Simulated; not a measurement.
**B2O: one candidate structure**

Aim: relax B2O from this start, anti-beta-cristobalite type (Fd-3m, No. 227), and see where it ends.

Computed with an electronic-structure code (DFT PBE, scalar-relativistic, plane waves, PAW, unless a step's input says otherwise).

4 further runs of the same task are left out: 4 set aside as unsound or not needed.

### 1 Starting point

The structure is cubic, space group Fd-3m (No. 227). The conventional cell has a = 6.045 Å, b = 6.045 Å, c = 6.045 Å, α = 90.00°, β = 90.00°, γ = 90.00°. B (site symmetry -3m) is surrounded by 2 O at 1.31 Å. Around O (site symmetry -43m) lie 4 B at 1.31 Å.

As a file:

```cif
data_structure
_symmetry_space_group_name_H-M 'Fd-3m:1'
_symmetry_Int_Tables_number 227
_cell_length_a 6.0451
_cell_length_b 6.0451
_cell_length_c 6.0451
_cell_angle_alpha 90.000
_cell_angle_beta 90.000
_cell_angle_gamma 90.000
_cell_volume 220.91
loop_
_atom_site_label
_atom_site_type_symbol
_atom_site_symmetry_multiplicity
_atom_site_Wyckoff_symbol
_atom_site_fract_x
_atom_site_fract_y
_atom_site_fract_z
_atom_site_occupancy
B1 B 16 c 0.12500 0.12500 0.12500 1
O1 O 8 a 0.50000 0.00000 0.50000 1
```

This is candidate A: anti-beta-cristobalite type (Fd-3m, No. 227).

### 2 Probe: one point at the start (candidate A)

Input file input.yaml:

```yaml
crystal:
  lattice:
    - [0.0, 3.0225449103, 3.0225449103]
    - [3.0225449103, 0.0, 3.0225449103]
    - [3.0225449103, 3.0225449103, 0.0]
  atoms:
    - { symbol: B, position: [0.625, 0.625, 0.625] }
    - { symbol: B, position: [0.125, 0.625, 0.625] }
    - { symbol: B, position: [0.625, 0.625, 0.125] }
    - { symbol: B, position: [0.625, 0.125, 0.625] }
    - { symbol: O, position: [0.5, 0.5, 0.5] }
    - { symbol: O, position: [0.75, 0.75, 0.75] }
basis:
  ecutwfc: 420
kpoints:
  mp_grid: { grid: [6, 6, 6] }
hamiltonian:
  xc: pbe
scf:
  occupations: { method: gaussian, width: 0.1 }
  lower_state_search: "off"
output:
  forces: true
  stress: true
  eigenvalues: true
```

Launch:

```
> dft run input.yaml --threads 1 --pin off --max-ram 2560MiB --backend cpu --events-out ev --progress --plain --runs-dir out
```

Standard output (excerpt; [...] marks lines left out):

```text
Warning: RAYON_NUM_THREADS=1 ignored (pool sized by the plan → 1); use --threads N
[...]
Pseudopotentials: kind: paw
Pseudopotential: B, paw, valence charge 3, recommended cutoff 420 eV (normal), B.paw
Pseudopotential: O, paw, valence charge 6, recommended cutoff 420 eV (normal), O.paw
Functional definition: PBE
[...]
Crystal: 6 atoms, lattice volume = 55.227 Å³
Basis set: ecut = 420 eV, 1067 PW (Γ), exchange–correlation on 60×60×60 points (8 copies of the dense FFT grid, shifted against one another)
Bands: 18, of which v1, the nominal top of the filled ones, is band 12 counted from 1 (11 counted from 0)
Symmetry: 48 space group operations
Space group: Fd-3m (ITA 227), of the structure as read, at distance tolerance 3.8e-5 Å
[...]
--- Forces (eV/Å), atoms counted from 1 ---
  atom   1  B      0.00000000    -0.00000000    -0.00000000
  atom   2  B      0.00000000    -0.00000000     0.00000000
  atom   3  B      0.00000000    -0.00000000    -0.00000000
  atom   4  B     -0.00000000     0.00000000    -0.00000000
  atom   5  O     -0.00000000     0.00000000     0.00000000
  atom   6  O      0.00000000    -0.00000000     0.00000000
[...]
--- Stress (GPa, compression-positive) ---
       82.063063      -0.000000      -0.000000
        0.000000      82.063063      -0.000000
        0.000000       0.000000      82.063063
  P = ⅓ Tr σ = 82.0631 GPa (820.631 kbar)
--- Band table (eV; the first three rows and the last of 16) ---
  k-point 0: bands = ["-22.4350", "-22.4089", "-8.5165", "-8.5165", "-8.5165", "-7.6287", "-7.6287", "-7.6287", "3.2114", "5.1183", "5.1183", "7.8581", "7.8581", "7.8581", "11.9863", "11.9863", "11.9863", "14.7757"]
[...]
```

Run time: 0.75 s. Hardware: 1 thread of Intel Xeon 6975P-C (Granite Rapids), shared host; peak memory 0.35 GiB.

The probe gives pressure 82.1 GPa, largest force 0.00 eV/Å, gap on this mesh none (metal). With stress or forces this large, a rough relaxation on a coarse mesh goes ahead of the careful one.

### 3 Rough relaxation on the coarse mesh (candidate A)

Edit input.yaml of step 2 so:

```diff
@@ -25 +25,6 @@
   eigenvalues: true
+relax:
+  adjacent_minimum: "off"
+  f_tol: 0.04
+  max_steps: 70
+  cell: { stress_tol: 0.4 }
```

Launch:

```
> dft run input.yaml --threads 1 --pin off --max-ram 2560MiB --backend cpu --events-out ev --progress --plain --runs-dir out
```

Standard output:

```text
Warning: RAYON_NUM_THREADS=1 ignored (pool sized by the plan → 1); use --threads N
Engine: dft, x86_64-unknown-linux-gnu
Pseudopotentials: kind: paw
Pseudopotential: B, paw, valence charge 3, recommended cutoff 420 eV (normal), B.paw
Pseudopotential: O, paw, valence charge 6, recommended cutoff 420 eV (normal), O.paw
Functional definition: PBE
  parameter kappa = 0.804
  parameter beta = 0.06672455060314922
  exchange = pbe_x(kappa = kappa, mu = beta*pi^2/3)
  correlation = pbe_c(beta = beta)
Crystal: 6 atoms, lattice volume = 55.227 Å³
Basis set: ecut = 420 eV, 1067 PW (Γ), exchange–correlation on 60×60×60 points (8 copies of the dense FFT grid, shifted against one another)
Bands: 18, of which v1, the nominal top of the filled ones, is band 12 counted from 1 (11 counted from 0)
Symmetry: 48 space group operations
Space group: Fd-3m (ITA 227), of the structure as read, at distance tolerance 3.8e-5 Å
k-points: 16 of 216
Non-local potential: B, projectors of the file, l = 0: 2, l = 1: 2, l = 2: 1
Non-local potential: O, projectors of the file, l = 0: 2, l = 1: 2, l = 2: 1
PAW form: soft (Blöchl's): semilocal exchange-correlation on the pseudo side does not see the compensation charge
PAW one-centre angular grid: B, 110 points (default); XC on 64 Gauss nodes
PAW one-centre angular grid: O, 110 points (default); XC on 64 Gauss nodes
Initial density: superposition of atomic densities (neutral atoms: chi_scale 0, normalization atom), corrected by the library's trained network
Initial wavefunctions: pseudopotential atomic-orbital guess
Functional: x = pbe(κ = 0.804, μ = 0.2195149727645171), c = pbe(β = 0.06672455060314922)
SCF iter   1: F=—  HF=-1735.599040 eV  |F-HF|=—  |Δ(HF+E_count)|=         —  Δρ=5.88e-2  dr2=3.26e0  ethr=1.77e-3  ⟨swp⟩=6.1  Hψ=1606  notcnv=0
preconditioner: auto → none  [insulator: Δε(μ)=0.191 eV  Ē_g=12.634 eV  σ=0.100 eV  W_gap=0.52  n_scr=14 (ndim 8)  ℏωp=22.3 eV  f_vac=0.000  D(μ)=1.18/eV (n_scr^D=8)  ε∞_Penn≈4.1]
SCF iter   2: F=—  HF=-1734.494278 eV  |F-HF|=—  |Δ(HF+E_count)|=    1.10e0  Δρ=2.30e-2  dr2=3.30e-1  ethr=1.77e-3  ⟨swp⟩=2.9  Hψ=739  notcnv=0  defer=16
SCF iter   3: F=—  HF=-1734.366924 eV  |F-HF|=—  |Δ(HF+E_count)|=   1.27e-1  Δρ=4.54e-3  dr2=8.04e-3  ethr=1.37e-3  ⟨swp⟩=2.0  Hψ=416  notcnv=0  defer=16
SCF iter   4: F=—  HF=-1734.366123 eV  |F-HF|=—  |Δ(HF+E_count)|=   8.01e-4  Δρ=1.29e-3  dr2=4.16e-4  ethr=3.35e-5  ⟨swp⟩=2.0  Hψ=431  notcnv=0  defer=16
SCF iter   5: F=—  HF=-1734.366079 eV  |F-HF|=—  |Δ(HF+E_count)|=   4.36e-5  Δρ=8.86e-5  dr2=1.69e-6  ethr=1.73e-6  ⟨swp⟩=3.0  Hψ=475  notcnv=0  defer=16
SCF iter   6: F=—  HF=-1734.366082 eV  |F-HF|=—  |Δ(HF+E_count)|=   2.19e-6  Δρ=1.16e-5  dr2=7.66e-8  ethr=4.17e-10  ⟨swp⟩=10.6  Hψ=1671  notcnv=0
SCF iter   7: F=-1734.366082 eV  HF=-1734.366082 eV  |F-HF|=1.00e-11  |Δ(HF+E_count)|=   1.66e-8  Δρ=5.33e-7  dr2=1.12e-10  ethr=3.19e-10  ⟨swp⟩=2.9  Hψ=994  notcnv=0
SCF 1 converged in 7 iterations: F = -1734.366082 eV  dr2 = 1.12e-10
relax step   1: F+E_penalty+E_count = -1734.36608158 eV  Δ(F+E_penalty+E_count) = +0.000e0 eV  max|allowed force component| = 1.234e-16 eV/Å  Δτ_max = 0.0000 Å  P = +82.063 GPa  Ω = 55.227 Å³  (7 SCF iters, dr2 threshold 1.00e-7 eV, accepted)
Crystal: 6 atoms, lattice volume = 63.704 Å³
Basis set: ecut = 420 eV, 1243 PW (Γ), exchange–correlation on 60×60×60 points (8 copies of the dense FFT grid, shifted against one another)
Initial density: handed on by an earlier stage of this run
Initial wavefunctions: those handed on with the density
iter 1 solved again at ethr=2.41e-3 eV; its pass at ethr=3.10e-3 eV (dr2=5.79e-1 eV) is discarded
SCF iter   1: F=—  HF=-1737.605833 eV  |F-HF|=—  |Δ(HF+E_count)|=         —  Δρ=3.25e-2  dr2=5.45e-1  ethr=2.41e-3  ⟨swp⟩=1.0  Hψ=1880  notcnv=0
preconditioner: auto → Kerker (q_TF=auto, 2.319 Å⁻¹)  [metal: Δε(μ)=0.061 eV  Ē_g=11.763 eV  σ=0.100 eV  W_gap=0.31  n_scr=14 (ndim 8)  ℏωp=20.8 eV  f_vac=0.000  D(μ)=1.20/eV (n_scr^D=8)]
SCF iter   2: F=—  HF=-1737.451218 eV  |F-HF|=—  |Δ(HF+E_count)|=   1.55e-1  Δρ=9.62e-3  dr2=5.28e-2  ethr=2.27e-3  ⟨swp⟩=2.1  Hψ=560  notcnv=0  defer=1
SCF iter   3: F=—  HF=-1737.441342 eV  |F-HF|=—  |Δ(HF+E_count)|=   9.88e-3  Δρ=4.50e-3  dr2=1.10e-2  ethr=2.20e-4  ⟨swp⟩=2.5  Hψ=422  notcnv=0  defer=1
SCF iter   4: F=—  HF=-1737.439335 eV  |F-HF|=—  |Δ(HF+E_count)|=   2.01e-3  Δρ=4.33e-4  dr2=1.39e-4  ethr=4.59e-5  ⟨swp⟩=2.1  Hψ=357  notcnv=0  defer=1
SCF iter   5: F=—  HF=-1737.439396 eV  |F-HF|=—  |Δ(HF+E_count)|=   6.18e-5  Δρ=1.64e-4  dr2=1.21e-5  ethr=5.78e-7  ⟨swp⟩=2.4  Hψ=480  notcnv=0  defer=1
SCF iter   6: F=—  HF=-1737.439397 eV  |F-HF|=—  |Δ(HF+E_count)|=   7.00e-7  Δρ=4.06e-5  dr2=1.35e-6  ethr=5.04e-8  ⟨swp⟩=2.4  Hψ=483  notcnv=0  defer=1
SCF iter   7: F=-1737.439397 eV  HF=-1737.439397 eV  |F-HF|=1.00e-7  |Δ(HF+E_count)|=   1.97e-7  Δρ=1.31e-5  dr2=1.26e-7  ethr=2.50e-9  ⟨swp⟩=6.9  Hψ=1389  notcnv=0
SCF 2 converged in 7 iterations: F = -1737.439397 eV  dr2 = 1.26e-7
relax step   2: F+E_penalty+E_count = -1737.43939736 eV  Δ(F+E_penalty+E_count) = -3.073e0 eV  max|allowed force component| = 4.688e-16 eV/Å  Δτ_max = 0.0000 Å  P = +38.802 GPa  Ω = 63.704 Å³  energy of the carried Pulay correction = -2.550e-2 eV  (7 SCF iters, dr2 threshold 6.00e-7 eV, accepted)
Crystal: 6 atoms, lattice volume = 73.007 Å³
Basis set: ecut = 420 eV, 1411 PW (Γ), exchange–correlation on 60×60×60 points (8 copies of the dense FFT grid, shifted against one another)
iter 1 solved again at ethr=1.35e-3 eV; its pass at ethr=3.10e-3 eV (dr2=3.24e-1 eV) is discarded
SCF iter   1: F=—  HF=-1738.902482 eV  |F-HF|=—  |Δ(HF+E_count)|=         —  Δρ=2.31e-2  dr2=3.00e-1  ethr=1.35e-3  ⟨swp⟩=1.0  Hψ=1844  notcnv=0
preconditioner: auto → Kerker (q_TF=auto, 2.267 Å⁻¹)  [metal: Δε(μ)=0.076 eV  Ē_g=10.692 eV  σ=0.100 eV  W_gap=0.39  n_scr=14 (ndim 8)  ℏωp=19.4 eV  f_vac=0.000  D(μ)=1.43/eV (n_scr^D=8)]
SCF iter   2: F=—  HF=-1738.824715 eV  |F-HF|=—  |Δ(HF+E_count)|=   7.78e-2  Δρ=7.59e-3  dr2=2.91e-2  ethr=1.25e-3  ⟨swp⟩=2.2  Hψ=559  notcnv=0
preconditioner: auto → none  [insulator: Δε(μ)=0.100 eV  Ē_g=10.816 eV  σ=0.100 eV  W_gap=0.50  n_scr=14 (ndim 8)  ℏωp=19.4 eV  f_vac=0.000  D(μ)=1.19/eV (n_scr^D=8)  ε∞_Penn≈4.2]
SCF iter   3: F=—  HF=-1738.821214 eV  |F-HF|=—  |Δ(HF+E_count)|=   3.50e-3  Δρ=2.70e-3  dr2=3.00e-3  ethr=1.21e-4  ⟨swp⟩=2.0  Hψ=352  notcnv=0
SCF iter   4: F=—  HF=-1738.821923 eV  |F-HF|=—  |Δ(HF+E_count)|=   7.08e-4  Δρ=3.82e-4  dr2=6.79e-5  ethr=1.25e-5  ⟨swp⟩=2.8  Hψ=456  notcnv=0
SCF iter   5: F=—  HF=-1738.821950 eV  |F-HF|=—  |Δ(HF+E_count)|=   2.75e-5  Δρ=3.16e-5  dr2=5.28e-7  ethr=2.83e-7  ⟨swp⟩=2.3  Hψ=468  notcnv=0  defer=1
SCF iter   6: F=-1738.821950 eV  HF=-1738.821950 eV  |F-HF|=7.86e-9  |Δ(HF+E_count)|=   1.62e-7  Δρ=4.61e-6  dr2=1.16e-8  ethr=2.20e-9  ⟨swp⟩=4.2  Hψ=1407  notcnv=0
SCF 3 converged in 6 iterations: F = -1738.821950 eV  dr2 = 1.16e-8
relax step   3: F+E_penalty+E_count = -1738.82195023 eV  Δ(F+E_penalty+E_count) = -1.383e0 eV  max|allowed force component| = 1.943e-16 eV/Å  Δτ_max = 0.0000 Å  P = +12.404 GPa  Ω = 73.007 Å³  energy of the carried Pulay correction = -4.964e-2 eV  (6 SCF iters, dr2 threshold 6.00e-7 eV, accepted)
[... 11 lines left out ...]
relax step   4: F+E_penalty+E_count = -1739.03624454 eV  Δ(F+E_penalty+E_count) = -2.143e-1 eV  max|allowed force component| = 4.009e-16 eV/Å  Δτ_max = 0.0000 Å  P = +1.458 GPa  Ω = 78.373 Å³  energy of the carried Pulay correction = -6.206e-2 eV  (6 SCF iters, dr2 threshold 6.00e-7 eV, accepted)
[... 9 lines left out ...]
relax step   5: F+E_penalty+E_count = -1739.03815991 eV  Δ(F+E_penalty+E_count) = -1.915e-3 eV  max|allowed force component| = 3.824e-16 eV/Å  Δτ_max = 0.0000 Å  P = +0.049 GPa  Ω = 79.148 Å³  energy of the carried Pulay correction = -6.378e-2 eV  (5 SCF iters, dr2 threshold 6.00e-7 eV, accepted)
[... 12 lines left out ...]
relax step   6: F+E_penalty+E_count = -1739.40828668 eV  Δ(F+E_penalty+E_count) = -3.701e-1 eV  max|allowed force component| = 3.762e-16 eV/Å  Δτ_max = 0.0000 Å  P = +5.103 GPa  Ω = 79.148 Å³  stress off target by 5.10e0 GPa  SCF on the basis re-selected at this cell (its energy is not comparable with the rows above)  (7 SCF iters)
[... 13 lines left out ...]
relax step   7: F+E_penalty+E_count = -1739.45740756 eV  Δ(F+E_penalty+E_count) = -4.912e-2 eV  max|allowed force component| = 3.269e-16 eV/Å  Δτ_max = 0.0000 Å  P = +1.473 GPa  Ω = 82.040 Å³  energy of the carried Pulay correction = -7.913e-3 eV  (6 SCF iters, dr2 threshold 6.00e-7 eV, accepted)
[... 12 lines left out ...]
relax step   8: F+E_penalty+E_count = -1739.46004934 eV  Δ(F+E_penalty+E_count) = -2.642e-3 eV  max|allowed force component| = 4.287e-16 eV/Å  Δτ_max = 0.0000 Å  P = +0.254 GPa  Ω = 83.311 Å³  energy of the carried Pulay correction = -1.208e-2 eV  (6 SCF iters, dr2 threshold 6.00e-7 eV, accepted)
iter 1 solved again at ethr=7.08e-8 eV; its pass at ethr=3.10e-3 eV (dr2=1.70e-5 eV) is discarded
SCF iter   1: F=—  HF=-1739.472019 eV  |F-HF|=—  |Δ(HF+E_count)|=         —  Δρ=3.64e-4  dr2=1.40e-5  ethr=7.08e-8  ⟨swp⟩=3.1  Hψ=2233  notcnv=0
preconditioner: auto → none  [insulator: Δε(μ)=0.156 eV  Ē_g=9.794 eV  σ=0.100 eV  W_gap=0.71  n_scr=14 (ndim 8)  ℏωp=18.2 eV  f_vac=0.005  D(μ)=2.15/eV (n_scr^D=14)  ε∞_Penn≈4.5]
SCF iter   2: F=—  HF=-1739.472352 eV  |F-HF|=—  |Δ(HF+E_count)|=   3.33e-4  Δρ=1.67e-4  dr2=2.36e-6  ethr=5.85e-8  ⟨swp⟩=2.9  Hψ=521  notcnv=0
SCF iter   3: F=—  HF=-1739.472460 eV  |F-HF|=—  |Δ(HF+E_count)|=   1.08e-4  Δρ=2.88e-5  dr2=8.41e-8  ethr=9.83e-9  ⟨swp⟩=2.9  Hψ=494  notcnv=0
iter 4 did not close the SCF: its close was put off for the readings that it lacked (scf_convergence_deferred on its scf_iter line)
SCF iter   4: F=-1739.472463 eV  HF=-1739.472463 eV  |F-HF|=5.39e-9  |Δ(HF+E_count)|=   3.04e-6  Δρ=2.54e-6  dr2=1.56e-9  ethr=3.50e-10  ⟨swp⟩=2.0  Hψ=478  notcnv=0
iter 5 did not close the SCF: its close was put off for the readings that it lacked (scf_convergence_deferred on its scf_iter line)
SCF iter   5: F=-1739.472463 eV  HF=-1739.472463 eV  |F-HF|=2.34e-11  |Δ(HF+E_count)|=   5.61e-9  Δρ=1.83e-7  dr2=9.85e-12  ethr=6.49e-12  ⟨swp⟩=2.9  Hψ=483  notcnv=0
SCF iter   6: F=-1739.472463 eV  HF=-1739.472463 eV  |F-HF|=1.36e-12  |Δ(HF+E_count)|=  2.48e-11  Δρ=1.75e-8  dr2=2.09e-13  ethr=1.00e-12  ⟨swp⟩=2.1  Hψ=695  notcnv=0
SCF 9 converged in 6 iterations: F = -1739.472463 eV  dr2 = 2.09e-13
relax step   9: F+E_penalty+E_count = -1739.47246258 eV  Δ(F+E_penalty+E_count) = -1.241e-2 eV  max|allowed force component| = 4.441e-16 eV/Å  Δτ_max = 0.0000 Å  P = +0.302 GPa  Ω = 83.311 Å³  stress off target by 3.02e-1 GPa  SCF on the basis re-selected at this cell (its energy is not comparable with the rows above)  (6 SCF iters)
basis re-selected at this cell: Δ(F+E_penalty+E_count) = -1.241e-2 eV, ΔP = +0.048 GPa vs the last step (what re-selecting the basis moved, of the pressure what is left beyond the Pulay correction that the steps carried, after the strain that the cell walked since its last selection, with what the two solves' SCF thresholds leave and, on support functions, any second-order correction that the steps lacked; it is no measure of the basis error at this ecutwfc). This SCF's stress stands 3.02e-1 GPa from its target on what of the cell is left free (relax.cell.stress_tol is 4.00e-1 GPa) and its largest allowed force component is 4.44e-16 eV/Å (relax.f_tol is 4.00e-2 eV/Å): within both
SCF converged after 6 iterations
Free energy (F): -1739.472463 eV
Harris-Foulkes:  -1739.472463 eV  (|F-HF|=1.36e-12)
Internal energy: -1739.461719 eV  (E = F + TS)
E sigma→0 (E₀):  -1739.467091 eV
Entropy (-TS):   -0.010743 eV (-1.791 meV/atom)
Fermi energy:    3.661389 eV
--- Per-component energies (eV) ---
  E_band       = -178.771761
  E_kinetic    = 532.523700
  E_local      = -1571.359370  (includes V_loc(G=0)·N_el)
  E_nonlocal   = 138.224159
  E_hartree    = 563.638133
  E_xc         = -263.011680
  E_vxc        = -324.063495  (∫ρ·V_xc dr)
  E_paw        = -629.438604  (= ΣΔE_a)
  E_vpaw       = -81.377762  (= ΣTr[D̂ρ^β])
  E_aug_tail   = 0.004740  (compensation charges beyond the density's cutoff)
  E_ewald      = -510.042798
  E_smearing   = -0.010743  (= −TS)
  E_closure    = 0.000000  (closes the sum)
  Σ components = -1739.472463   (vs F -1739.472463, Δ=0.00e0)
--- Forces (eV/Å), atoms counted from 1 ---
  atom   1  B      0.00000000    -0.00000000     0.00000000
  atom   2  B      0.00000000     0.00000000    -0.00000000
  atom   3  B      0.00000000     0.00000000     0.00000000
  atom   4  B     -0.00000000     0.00000000     0.00000000
  atom   5  O     -0.00000000    -0.00000000     0.00000000
  atom   6  O      0.00000000    -0.00000000    -0.00000000
  max |Σ_I F_I| component: 2.22e-16 eV/Å
--- Stress (GPa, compression-positive) ---
        0.302220       0.000000       0.000000
        0.000000       0.302220       0.000000
        0.000000       0.000000       0.302220
  P = ⅓ Tr σ = 0.3022 GPa (3.022 kbar)
--- Band table (eV; the first three rows and the last of 16) ---
  k-point 0: bands = ["-22.6894", "-22.5567", "-8.9008", "-8.9008", "-8.9008", "-8.8572", "-8.8572", "-8.8572", "-0.5471", "2.1897", "2.1897", "3.9069", "3.9069", "3.9069", "6.0580", "6.0580", "6.0580", "8.5522"]
  k-point 1: bands = ["-22.6813", "-22.5619", "-9.1731", "-9.0238", "-9.0238", "-8.7368", "-8.7368", "-8.6323", "-0.2098", "2.2538", "2.2538", "3.7176", "3.9758", "3.9758", "5.6866", "6.1568", "6.1568", "8.0160"]
  k-point 2: bands = ["-22.6623", "-22.5752", "-9.4180", "-9.1279", "-9.1279", "-8.6382", "-8.6382", "-8.4786", "0.6436", "2.3745", "2.3745", "3.2332", "4.2675", "4.2675", "4.9404", "6.3147", "6.3147", "6.9166"]
  k-point 15: bands = ["-22.6155", "-22.6155", "-9.4525", "-9.4525", "-8.9702", "-8.9702", "-8.3472", "-8.3472", "2.2755", "2.2755", "2.9620", "2.9620", "3.8065", "3.8065", "5.4175", "5.4175", "6.2626", "6.2626"]
--- Relaxed structure (7 steps of the walk, 7 accepted, 2 SCFs on fresh bases) ---
  F+E_penalty+E_count = -1739.47246258 eV   max|allowed force component| = 4.441e-16 eV/Å   (the final SCF, on the basis selected at the relaxed cell)
  cell:  # Å, volume = 83.3109 Å³
    - [-6.6239822438274645e-34, 3.466494874260755, 3.466494874260755]
    - [3.466494874260755, -8.916902456504083e-34, 3.466494874260755]
    - [3.466494874260755, 3.466494874260755, -4.076297626316472e-34]
  atoms:
    - { symbol: B, position: [0.6249999999999999, 0.6249999999999999, 0.6249999999999999] }
    - { symbol: B, position: [0.125, 0.6249999999999999, 0.6249999999999998] }
    - { symbol: B, position: [0.6249999999999999, 0.6249999999999999, 0.125] }
    - { symbol: B, position: [0.6249999999999999, 0.125, 0.6249999999999998] }
    - { symbol: O, position: [0.49999999999999994, 0.49999999999999994, 0.49999999999999994] }
    - { symbol: O, position: [0.7499999999999999, 0.7499999999999999, 0.7499999999999999] }
```

Wall time 7.3 s (1 thread of Intel Xeon 6975P-C (Granite Rapids), shared host); peak memory 0.4 GiB.

Relaxation path:

| step | E - E(step 1) (eV/cell) | largest force component (eV/Å) | pressure (GPa) | volume (Å³) |
| --- | --- | --- | --- | --- |
| 1 | 0.0000 | 0.0000 | 82.06 | 55.23 |
| 2 | -3.0733 | 0.0000 | 38.80 | 63.70 |
| 3 | -4.4559 | 0.0000 | 12.40 | 73.01 |
| 4 | -4.6702 | 0.0000 | 1.46 | 78.37 |
| 5 | -4.6721 | 0.0000 | 0.05 | 79.15 |
| 6 | -5.0422 | 0.0000 | 5.10 | 79.15 |
| 7 | -5.0913 | 0.0000 | 1.47 | 82.04 |
| 8 | -5.0940 | 0.0000 | 0.25 | 83.31 |
| 9 | -5.1064 | 0.0000 | 0.30 | 83.31 |

Step 1 is the start. Steps 6, 9 each repeat the geometry before them on a plane-wave basis chosen anew, so the energy can jump there without any move.

Lengths and angles in the start's conventional setting:

|  | before | after | change |
| --- | --- | --- | --- |
| a (Å) | 6.045 | 6.933 | +14.7 % |
| b (Å) | 6.045 | 6.933 | +14.7 % |
| c (Å) | 6.045 | 6.933 | +14.7 % |
| volume (Å³/atom) | 9.20 | 13.89 | +50.9 % |
| shortest distance (Å) | 1.309 | 1.501 | +14.7 % |
| space group (0.01 Å) | Fd-3m | Fd-3m | same |

Forces and stress were held to the start's 48 operations: a distortion of lower symmetry was not tested.

[end of part 1 of 3]
